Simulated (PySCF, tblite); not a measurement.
# C₈H₁₃NO: deprotonation, part 3 of 4

tblite 0.8.0 and PySCF 2.14.0. Atoms count from 0.

## (12) Infrared spectrum with GFN2-xTB

What the job is given:

```
{"job": {"kind": "ir", "xc": "GFN2-xTB", "basis": "xTB"}, "charge": -1, "multiplicity": 1}
C      3.319849     1.333460     0.252299
C      1.851856     1.181452     0.683823
O      1.361485     1.939330     1.514713
N      1.231663     0.190615     0.044008
C     -0.124877    -0.280422     0.151281
C     -1.199450     0.749840     0.436966
C     -2.493976     0.041287     0.023418
C     -2.065605    -1.034544    -1.004865
C     -0.586371    -1.394230    -0.768608
C     -0.345874    -1.662618     0.715491
H      3.375018     1.593431    -0.803879
H      3.859982     0.401222     0.411936
H      3.783829     2.123382     0.837976
H      1.775944    -0.389906    -0.579244
H     -1.217260     1.076361     1.480992
H     -1.017922     1.632850    -0.185371
H     -2.950381    -0.438679     0.893850
H     -3.231938     0.739720    -0.387286
H     -2.164680    -0.626076    -2.021009
H     -2.722953    -1.912753    -0.948164
H     -1.122509    -1.775353     1.476428
H      0.552205    -2.223539     0.976215
```

The log of the run:

```text
mode    cm-1     km/mol
  1      44.9     15.52
  2      76.6      2.74
  3      99.0      0.69
  4     121.1     12.15
  5     192.2      0.10
  6     225.0      4.99
  7     309.1      0.90
  8     323.4      1.50
  9     390.9      0.96
 10     428.6      0.19
 11     516.6     48.81
 12     534.3     24.33
 13     603.0     10.74
 14     608.2     17.92
 15     646.5      1.49
 16     751.1      7.36
 17     802.9      5.31
 18     821.6     11.88
 19     892.2      1.41
 20     901.6     23.58
 21     936.7     31.87
 22     947.4     16.52
 23     962.3     30.07
 24     978.6     13.85
 25     986.5      9.13
 26     998.7      6.01
 27    1019.5      2.93
 28    1043.5     12.01
 29    1066.0     16.02
 30    1083.7      6.02
 31    1132.1      4.75
 32    1165.7      1.42
 33    1189.7      1.83
 34    1212.4      4.06
 35    1231.2     25.17
 36    1283.4      2.87
 37    1293.2      6.96
 38    1306.0      6.46
 39    1324.1     48.48
 40    1358.5      6.30
 41    1400.7     44.24
 42    1477.9     16.22
 43    1480.9      3.75
 44    1490.6      2.13
 45    1497.2      4.77
 46    1505.9     14.78
 47    1522.8      7.94
 48    1729.4    687.14
 49    2850.0    103.10
 50    2873.4    162.42
 51    2887.5    123.46
 52    2895.2    160.09
 53    2913.6    197.73
 54    2938.7    130.16
 55    2943.4    169.36
 56    2949.1    152.65
 57    3001.2     54.30
 58    3005.9     34.17
 59    3041.2     36.63
 60    3399.2     10.32
ZPE 476.183  H(298)-E 505.325  G(298)-E 384.551 kJ/mol  S 405.08 J/(mol K)
```

The strongest bands and the atoms that carry them (share of the mass-weighted mode):

```tsv
cm⁻¹	km/mol	atoms
1729	687.1	C1 66 %, O2 25 %
2873	162.4	H20 82 %
2888	123.5	H19 47 %, H17 24 %, H18 19 %
2895	160.1	H17 39 %, H18 18 %, H15 13 %
2914	197.7	H14 40 %, H15 30 %, H17 19 %
2939	130.2	H15 46 %, H14 36 %, H16 12 %
2943	169.4	H21 69 %, H16 19 %
2949	152.7	H16 51 %, H21 17 %, H14 12 %
```

## (13) Single point (C8H12NO−, CC(=O)N[C@@]12CCC[C-]1C2): M06-2X/ma-def2-SVP

Geometry: GFN2-xTB.

Settings changed since step 12:

```diff
@@ -1,2 +1,2 @@
-{"job": {"kind": "ir", "xc": "GFN2-xTB", "basis": "xTB"}, "charge": -1, "multiplicity": 1}
+{"job": {"kind": "sp", "xc": "M06-2X", "basis": "ma-def2-SVP", "grid": 3}, "charge": -1, "multiplicity": 1}
 C      3.319849     1.333460     0.252299
```

The log of the run:

```text
coarse grid: 81408 points
cycle   1  E = -441.2930946225  dE =  2.065e+00  |g| = 8.867e-01  |ddm| = 7.518e+00
cycle   2  E = -441.0740194023  dE =  2.191e-01  |g| = 1.401e+00  |ddm| = 1.361e+02
cycle   3  E = -441.4870648115  dE = -4.130e-01  |g| = 1.221e-01  |ddm| = 1.201e+02
cycle   4  E = -441.4895060853  dE = -2.441e-03  |g| = 7.453e-02  |ddm| = 5.957e+00
cycle   5  E = -441.4907469990  dE = -1.241e-03  |g| = 1.672e-02  |ddm| = 7.605e-01
cycle   6  E = -441.4908223918  dE = -7.539e-05  |g| = 5.476e-03  |ddm| = 9.299e-01
cycle   7  E = -441.4908316653  dE = -9.274e-06  |g| = 1.197e-03  |ddm| = 2.623e-01
final grid: 258624 points
cycle   8  E = -441.4902754494  dE = -6.574e-06  |g| = 2.459e-03  |ddm| = 1.735e-01
cycle   9  E = -441.4902751838  dE =  2.656e-07  |g| = 2.801e-03  |ddm| = 1.024e-01
cycle  10  E = -441.4902771982  dE = -2.014e-06  |g| = 2.872e-04  |ddm| = 6.826e-02
cycle  11  E = -441.4902772194  dE = -2.112e-08  |g| = 1.083e-04  |ddm| = 4.303e-03
cycle  12  E = -441.4902772231  dE = -3.749e-09  |g| = 5.063e-05  |ddm| = 5.887e-03
converged SCF energy = -441.4902772231
```

It took 44 s on 1 thread of Intel Xeon Platinum 8559C, shared host; peak memory 0.78 GiB.

## (14) Relaxing the molecule with GFN2-xTB

This step treats C8H12NO−, `CC(=O)N[C@]12[CH-][C@H]1CCC2`.

What the job is given:

```
{"job": {"kind": "relax", "xc": "GFN2-xTB", "basis": "xTB"}, "charge": -1, "multiplicity": 1}
C      3.243700     1.411800     0.119900
C      1.817400     1.010200    -0.310000
O      1.295300     1.390100    -1.284900
N      1.252100     0.143600     0.561900
C     -0.081700    -0.361100     0.450300
C     -1.218100     0.516200     0.952200
C     -2.461200     0.006000     0.237500
C     -1.957800    -0.568300    -1.081600
C     -0.546500    -1.043500    -0.814600
C     -0.322600    -1.843600     0.437900
H      3.638200     2.062900    -0.645400
H      3.855600     0.537000     0.242900
H      3.178600     1.959100     1.086400
H      1.763400    -0.130200     1.410300
H     -1.310200     0.492400     2.047900
H     -1.004400     1.550600     0.690000
H     -2.933900    -0.774600     0.847400
H     -3.197300     0.780500     0.096400
H     -1.940400     0.207500    -1.841000
H     -2.602400    -1.381700    -1.432100
H      0.094100    -1.159600    -1.653000
H      0.558600    -2.469700     0.444300
```

The log of the run:

```text
step      E/eV     max force
  0    -825.66783    4.540
  1    -825.72148    4.877
  2    -825.91748    1.102
  3    -825.95472    0.824
  4    -825.97308    0.476
  5    -825.98812    0.237
  6    -825.99247    0.221
  7    -825.99853    0.120
  8    -826.00084    0.126
  9    -826.00341    0.100
 10    -826.00507    0.100
 11    -826.00643    0.079
 12    -826.00739    0.080
 13    -826.00821    0.065
 14    -826.00893    0.060
 15    -826.00964    0.061
 16    -826.01037    0.072
 17    -826.01117    0.067
 18    -826.01211    0.086
 19    -826.01337    0.095
 20    -826.01515    0.118
 21    -826.01742    0.155
 22    -826.01978    0.145
 23    -826.02184    0.110
 24    -826.02355    0.106
 25    -826.02502    0.094
 26    -826.02640    0.097
 27    -826.02759    0.065
 28    -826.02861    0.074
 29    -826.02955    0.079
 30    -826.03052    0.072
 31    -826.03159    0.075
 32    -826.03277    0.082
 33    -826.03396    0.069
 34    -826.03499    0.066
 35    -826.03581    0.057
 36    -826.03659    0.083
 37    -826.03746    0.099
 38    -826.03833    0.087
 39    -826.03913    0.084
 40    -826.03986    0.062
 41    -826.04060    0.064
 42    -826.04110    0.060
 43    -826.04168    0.046
 44    -826.04207    0.047
 45    -826.04252    0.049
 46    -826.04308    0.064
 47    -826.04375    0.068
 48    -826.04433    0.059
 49    -826.04476    0.042
 50    -826.04512    0.045
 51    -826.04554    0.049
 52    -826.04603    0.052
 53    -826.04652    0.052
 54    -826.04694    0.085
 55    -826.04741    0.052
 56    -826.04794    0.054
 57    -826.04853    0.047
 58    -826.04895    0.043
 59    -826.04953    0.045
 60    -826.05007    0.050
 61    -826.05074    0.061
 62    -826.05144    0.065
 63    -826.05213    0.060
 64    -826.05275    0.056
 65    -826.05336    0.056
 66    -826.05395    0.082
 67    -826.05457    0.141
 68    -826.05535    0.066
 69    -826.05634    0.055
 70    -826.05683    0.055
 71    -826.05776    0.068
 72    -826.05845    0.055
 73    -826.05925    0.067
 74    -826.06015    0.073
 75    -826.06118    0.146
 76    -826.06264    0.135
 77    -826.06429    0.170
 78    -826.06570    0.151
 79    -826.06766    0.220
 80    -826.06986    0.135
 81    -826.06935    0.499
 82    -826.07362    0.103
 83    -826.07529    0.096
 84    -826.07890    0.132
 85    -826.08054    0.100
 86    -826.08365    0.094
 87    -826.08552    0.146
 88    -826.08822    0.149
 89    -826.09160    0.186
 90    -826.09538    0.162
 91    -826.09724    0.123
 92    -826.09859    0.065
 93    -826.09975    0.078
 94    -826.10110    0.082
 95    -826.10210    0.072
 96    -826.10288    0.066
 97    -826.10353    0.064
 98    -826.10472    0.075
 99    -826.10573    0.091
100    -826.10680    0.119
101    -826.10773    0.072
102    -826.10897    0.082
103    -826.11093    0.101
104    -826.11372    0.110
105    -826.11634    0.104
106    -826.11790    0.155
107    -826.11849    0.328
108    -826.12108    0.129
109    -826.12308    0.119
110    -826.12653    0.094
111    -826.12907    0.123
112    -826.13231    0.172
113    -826.13526    0.171
114    -826.13977    0.093
115    -826.14181    0.084
116    -826.14459    0.093
117    -826.14668    0.097
118    -826.14824    0.145
119    -826.14883    0.134
120    -826.15049    0.067
121    -826.15130    0.057
122    -826.15201    0.055
123    -826.15247    0.039
124    -826.15276    0.028
125    -826.15291    0.024
126    -826.15302    0.024
127    -826.15313    0.025
128    -826.15326    0.029
129    -826.15339    0.032
130    -826.15351    0.030
131    -826.15361    0.021
132    -826.15371    0.019
133    -826.15380    0.020
134    -826.15390    0.021
135    -826.15398    0.019
136    -826.15406    0.018
137    -826.15415    0.020
138    -826.15424    0.021
139    -826.15434    0.023
140    -826.15444    0.025
141    -826.15455    0.026
142    -826.15470    0.030
143    -826.15493    0.029
144    -826.15522    0.041
145    -826.15550    0.047
146    -826.15597    0.052
147    -826.15640    0.050
148    -826.15689    0.052
149    -826.15756    0.068
150    -826.15818    0.041
151    -826.15866    0.089
152    -826.15920    0.055
153    -826.15960    0.049
154    -826.16006    0.038
155    -826.16031    0.027
156    -826.16041    0.023
157    -826.16047    0.045
158    -826.16058    0.034
159    -826.16072    0.019
160    -826.16088    0.020
161    -826.16095    0.020
162    -826.16101    0.022
163    -826.16108    0.024
164    -826.16117    0.022
165    -826.16127    0.028
166    -826.16138    0.018
167    -826.16145    0.021
168    -826.16149    0.021
169    -826.16155    0.022
170    -826.16158    0.015
171    -826.16161    0.009
```

Hardware: 1 thread of Intel Xeon Platinum 8559C, shared host.

Step by step: (not every step is listed)

```tsv
step	energy from step 0 (eV)	largest force (eV/Å)
0	0.0000	4.5396
1	-0.0537	4.8766
2	-0.2496	1.1017
3	-0.2869	0.8240
4	-0.3053	0.4760
5	-0.3203	0.2371
6	-0.3246	0.2207
7	-0.3307	0.1203
8	-0.3330	0.1259
23	-0.3540	0.1096
38	-0.3705	0.0867
53	-0.3787	0.0516
68	-0.3875	0.0658
83	-0.4075	0.0957
98	-0.4369	0.0748
113	-0.4674	0.1711
128	-0.4854	0.0293
143	-0.4871	0.0294
158	-0.4928	0.0342
166	-0.4936	0.0177
167	-0.4936	0.0215
168	-0.4937	0.0215
169	-0.4937	0.0217
170	-0.4937	0.0151
171	-0.4938	0.0091
```

Distances of close pairs at the start and the end, largest changes first:

```tsv
bond	before (Å)	after (Å)	change (Å)
C1–O2	1.169	1.233	+0.063
C9–H21	1.081	1.123	+0.042
C8–H20	1.061	1.099	+0.037
C0–H12	1.113	1.090	-0.022
N3–C4	1.430	1.453	+0.022
C6–H17	1.078	1.094	+0.016
C1–N3	1.353	1.337	-0.016
C0–H11	1.075	1.090	+0.016
```

The final coordinates are the input of the step that follows.

## (15) Vibrational analysis with GFN2-xTB

What the job is given:

```
{"job": {"kind": "ir", "xc": "GFN2-xTB", "basis": "xTB"}, "charge": -1, "multiplicity": 1}
C      3.328714     1.372246     0.247712
C      1.791167     1.430662     0.268114
O      1.209064     2.505561     0.425919
N      1.233639     0.229613     0.084494
C     -0.117350    -0.251419     0.316224
C     -1.210221     0.783906     0.467664
C     -2.478168     0.000983     0.116709
C     -2.053021    -0.981615    -0.978787
C     -0.626614    -1.344120    -0.602953
C     -0.360017    -1.627012     0.863261
H      3.725547     2.381852     0.323314
H      3.684669     0.916404    -0.676531
H      3.691846     0.783596     1.090611
H      1.876094    -0.552456     0.038238
H     -1.255784     1.204822     1.474625
H     -1.047382     1.604124    -0.235621
H     -2.785910    -0.571347     0.991747
H     -3.301861     0.650914    -0.193911
H     -2.078469    -0.493201    -1.962735
H     -2.721817    -1.849389    -1.018658
H     -0.000119    -1.685342    -1.438668
H      0.616474    -2.173320     0.961758
```

The log of the run:

```text
mode    cm-1     km/mol
  1      37.1     16.39
  2      80.6      4.60
  3     110.5      0.21
  4     141.0     11.35
  5     201.7      4.49
  6     225.6      3.87
  7     304.1      1.11
  8     316.5      1.01
  9     402.4     13.55
 10     429.0      6.23
 11     517.7     28.11
 12     527.9     17.99
 13     599.2      0.27
 14     602.4     35.68
 15     648.6     14.47
 16     749.5      6.53
 17     830.4     12.61
 18     832.7      7.23
 19     903.5      3.74
 20     914.4     37.27
 21     937.4    140.26
 22     967.3      3.03
 23     973.8     16.05
 24     980.1     15.08
 25    1003.5      8.81
 26    1020.6     20.41
 27    1049.3     28.18
 28    1075.7     10.55
 29    1087.0      6.83
 30    1124.5     10.51
 31    1138.4      7.65
 32    1157.0     47.88
 33    1201.0      6.32
 34    1210.8     15.62
 35    1218.6      8.31
 36    1271.5     10.55
 37    1299.7      1.38
 38    1309.7      5.83
 39    1323.7      2.96
 40    1356.8     23.91
 41    1362.4     31.02
 42    1408.3      5.22
 43    1466.7      3.65
 44    1484.8      4.22
 45    1494.3      1.74
 46    1495.1      5.07
 47    1504.3      6.77
 48    1713.9    760.26
 49    2561.6    619.62
 50    2800.5    281.48
 51    2862.1    124.98
 52    2904.3    165.38
 53    2925.6    161.07
 54    2942.3     90.33
 55    2966.9     59.90
 56    2982.5     60.96
 57    2989.2     43.39
 58    2995.8     65.26
 59    3038.2     38.76
 60    3371.4      7.40
ZPE 474.627  H(298)-E 503.534  G(298)-E 383.166 kJ/mol  S 403.72 J/(mol K)
```

Which atoms move in the most intense modes:

```tsv
cm⁻¹	km/mol	atoms
937	140.3	C9 18 %, C1 11 %, C0 10 %
1714	760.3	C1 66 %, O2 24 %
2562	619.6	H21 91 %
2800	281.5	H20 91 %
2862	125.0	H18 71 %, H19 18 %
2904	165.4	H19 73 %, H18 18 %
2926	161.1	H17 84 %
2942	90.3	H14 59 %, H15 29 %
```

## (16) Single point (C₈H₁₂NO−, CC(=O)N[C@]12[CH-][C@H]1CCC2): M06-2X/ma-def2-SVP

Geometry: GFN2-xTB.

Settings changed since step 15:

```diff
@@ -1,2 +1,2 @@
-{"job": {"kind": "ir", "xc": "GFN2-xTB", "basis": "xTB"}, "charge": -1, "multiplicity": 1}
+{"job": {"kind": "sp", "xc": "M06-2X", "basis": "ma-def2-SVP", "grid": 3}, "charge": -1, "multiplicity": 1}
 C      3.328714     1.372246     0.247712
```

The log of the run:

```text
coarse grid: 81408 points
cycle   1  E = -441.2788828906  dE =  2.112e+00  |g| = 9.058e-01  |ddm| = 8.535e+00
cycle   2  E = -441.0090889172  dE =  2.698e-01  |g| = 1.471e+00  |ddm| = 1.300e+02
cycle   3  E = -441.4806187905  dE = -4.715e-01  |g| = 1.186e-01  |ddm| = 1.199e+02
cycle   4  E = -441.4830765879  dE = -2.458e-03  |g| = 7.083e-02  |ddm| = 3.552e+00
cycle   5  E = -441.4842205883  dE = -1.144e-03  |g| = 1.601e-02  |ddm| = 1.374e+00
cycle   6  E = -441.4842996094  dE = -7.902e-05  |g| = 6.084e-03  |ddm| = 7.249e-01
cycle   7  E = -441.4843159287  dE = -1.632e-05  |g| = 1.405e-03  |ddm| = 5.368e-01
cycle   8  E = -441.4843181138  dE = -2.185e-06  |g| = 8.570e-04  |ddm| = 2.685e-01
final grid: 258624 points
cycle   9  E = -441.4835136491  dE = -6.068e-06  |g| = 2.046e-03  |ddm| = 2.413e-01
cycle  10  E = -441.4835136400  dE =  9.130e-09  |g| = 2.257e-03  |ddm| = 9.599e-02
cycle  11  E = -441.4835148178  dE = -1.178e-06  |g| = 2.287e-04  |ddm| = 1.816e-02
cycle  12  E = -441.4835148342  dE = -1.638e-08  |g| = 1.333e-04  |ddm| = 2.026e-02
cycle  13  E = -441.4835148410  dE = -6.775e-09  |g| = 4.939e-05  |ddm| = 1.631e-02
converged SCF energy = -441.4835148410
```

Run time: 45 s. Hardware: 1 thread of Intel Xeon Platinum 8559C, shared host; peak memory 0.78 GiB.

(Part 3 of 4 ends here.)
